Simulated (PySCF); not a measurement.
**C2H8BS− (SMILES [BH3-]SCC) at MP2/6-31G(d) (spherical functions)**

What is the vertical singlet–triplet gap of C2H8BS− at MP2/6-31G* (spherical functions)? 

The results are computed with PySCF 2.14.0.

## 1. Starting point

The species is C2H8BS− (12 atoms), meant as a singlet with charge -1. SMILES: `[BH3-]SCC`. Geometry: relaxed at GFN2-xTB. This is one conformer, not always the lowest.

Bond lengths: B1–S2 1.953 Å, S2–C3 1.827 Å, C3–C4 1.519 Å, B1–H5 1.211 Å, B1–H6 1.203 Å, B1–H7 1.211 Å, C3–H8 1.093 Å, C3–H9 1.093 Å, C4–H10 1.088 Å, C4–H11 1.089 Å, C4–H12 1.094 Å. Some angles: B1–S2–C3 99.5°, S2–C3–C4 112.1°, S2–B1–H5 106.7°, S2–B1–H6 106.3°, S2–B1–H7 108.0°, S2–C3–H8 107.1°, S2–C3–H9 107.2°, C4–C3–H8 110.6°, C4–C3–H9 110.5°, C3–C4–H10 109.2°.

## 2. A single-point energy at MP2/6-31G(d) (spherical functions)

job.py reads:

```python
# [BH3-]SCC
from pyscf import gto, scf, mp

system = gto.M(
    atom='''
B        0.326050       1.938020      -0.007080
S       -0.104880       0.639300       1.386610
C       -0.772580      -0.707000       0.348390
C        0.327720      -1.556550      -0.264210
H       -0.701830       2.156840      -0.609100
H        0.734960       2.917290       0.558820
H        1.171910       1.451300      -0.724710
H       -1.418110      -1.315970       0.987030
H       -1.377680      -0.242500      -0.434010
H        0.979910      -0.922670      -0.861250
H        0.922360      -2.017200       0.522860
H       -0.087840      -2.340880      -0.903350
''',
    max_memory=1860,
    spin=0,
    basis='6-31g*',
    charge=-1,
    verbose=4,
)

calc0 = scf.RHF(system)
calc0.conv_tol = 1e-10
calc0.kernel()
if not calc0.converged:
    calc0 = calc0.newton().run(calc0.mo_coeff, calc0.mo_occ)

pt = mp.MP2(calc0, frozen=8).run()
e_tot = pt.e_tot
print('E = %.10f Eh' % e_tot)
```

Command:

```console
OMP_NUM_THREADS=1 python job.py
```

The log of the run:

```text
PySCF version 2.14.0

[... 66 lines left out ...]
converged SCF energy = -502.595529087467
[... 1 line left out ...]
******** <class 'pyscf.mp.mp2.RMP2'> ********
nocc = 13, nmo = 68
frozen orbitals 8
E(RMP2) = -503.076689796059  E_corr = -0.481160708592721
E(SCS-RMP2) = -503.076983960898  E_corr = -0.48145487343159
E_corr(same-spin) = -0.110697665630395
E_corr(oppo-spin) = -0.370463042962326
E = -503.0766897961 Eh
```

It took 1.7 s on 1 thread of Arm Neoverse V2, shared host; peak memory 0.17 GiB.

## 3. The triplet

calc.py reads:

```python
from pyscf import gto, mp

mol = gto.Mole()
mol.atom = [
    ('B', (0.326050, 1.938020, -0.007080)),
    ('S', (-0.104880, 0.639300, 1.386610)),
    ('C', (-0.772580, -0.707000, 0.348390)),
    ('C', (0.327720, -1.556550, -0.264210)),
    ('H', (-0.701830, 2.156840, -0.609100)),
    ('H', (0.734960, 2.917290, 0.558820)),
    ('H', (1.171910, 1.451300, -0.724710)),
    ('H', (-1.418110, -1.315970, 0.987030)),
    ('H', (-1.377680, -0.242500, -0.434010)),
    ('H', (0.979910, -0.922670, -0.861250)),
    ('H', (0.922360, -2.017200, 0.522860)),
    ('H', (-0.087840, -2.340880, -0.903350)),
]
mol.max_memory = 1860
mol.basis = '6-31g*'
mol.spin = 2
mol.charge = -1
mol.verbose = 3
mol.build()

calc0 = mol.UHF()
calc0.conv_tol = 1e-10
calc0.kernel()
if not calc0.converged:
    calc0 = calc0.newton().run(calc0.mo_coeff, calc0.mo_occ)

pt = mp.MP2(calc0, frozen=8).run()
etot = pt.e_tot
print(f'total energy: {etot:.8f} hartree')
```

Command:

```console
OMP_NUM_THREADS=1 python calc.py
```

The log of the run:

```text
WARN: HOMO 0.102388583077035 >= LUMO -0.248990730082293

converged SCF energy = -502.404469236211  <S^2> = 2.020285  2S+1 = 3.013493
E(UMP2) = -502.870260207192  E_corr = -0.465790970980758
E(SCS-UMP2) = -502.869047601079  E_corr = -0.464578364867923
total energy: -502.87026021 hartree
```

It took 2.6 s on 1 thread of Arm Neoverse V2, shared host; peak memory 0.18 GiB.

## 4. Results

Level: MP2/6-31G* (spherical functions), 8 core orbitals frozen.

| quantity | value |
| --- | --- |
| singlet: total energy | -503.07669 Eh |
| singlet: HOMO energy (Hartree–Fock orbitals) | -3.16 eV |
| singlet: LUMO energy (Hartree–Fock orbitals) | 10.39 eV |
| singlet: HOMO–LUMO gap (to an unbound level, set by the basis) | 13.56 eV |
| singlet: correlation energy (8 core orbitals frozen) | -481.2 mEh |
| triplet: total energy | -502.87026 Eh |
| triplet: HOMO energy (Hartree–Fock orbitals) (highest over α and β) | 2.30 eV |
| triplet: LUMO energy (Hartree–Fock orbitals) (lowest over α and β) | 6.24 eV |
| triplet: correlation energy (8 core orbitals frozen) | -465.8 mEh |
| triplet: ⟨S²⟩ of the reference determinant | 2.020 |
| vertical energy of the triplet above the singlet | 5.617 eV |

What this shows: At this shape the triplet lies 5.62 eV (130 kcal/mol) above the singlet. For an anion a state so high probably lies above electron detachment. Mulliken charges (singlet) of the mean-field density run from -0.46 on C4 to +0.19 on H10. Mulliken charges (triplet) of the mean-field density run from -0.48 on C4 to +0.17 on H10. The HOMO (triplet) lies at positive energy, 2.30 eV: the electron is unbound at this level or held by a compact basis; values depend on the basis.
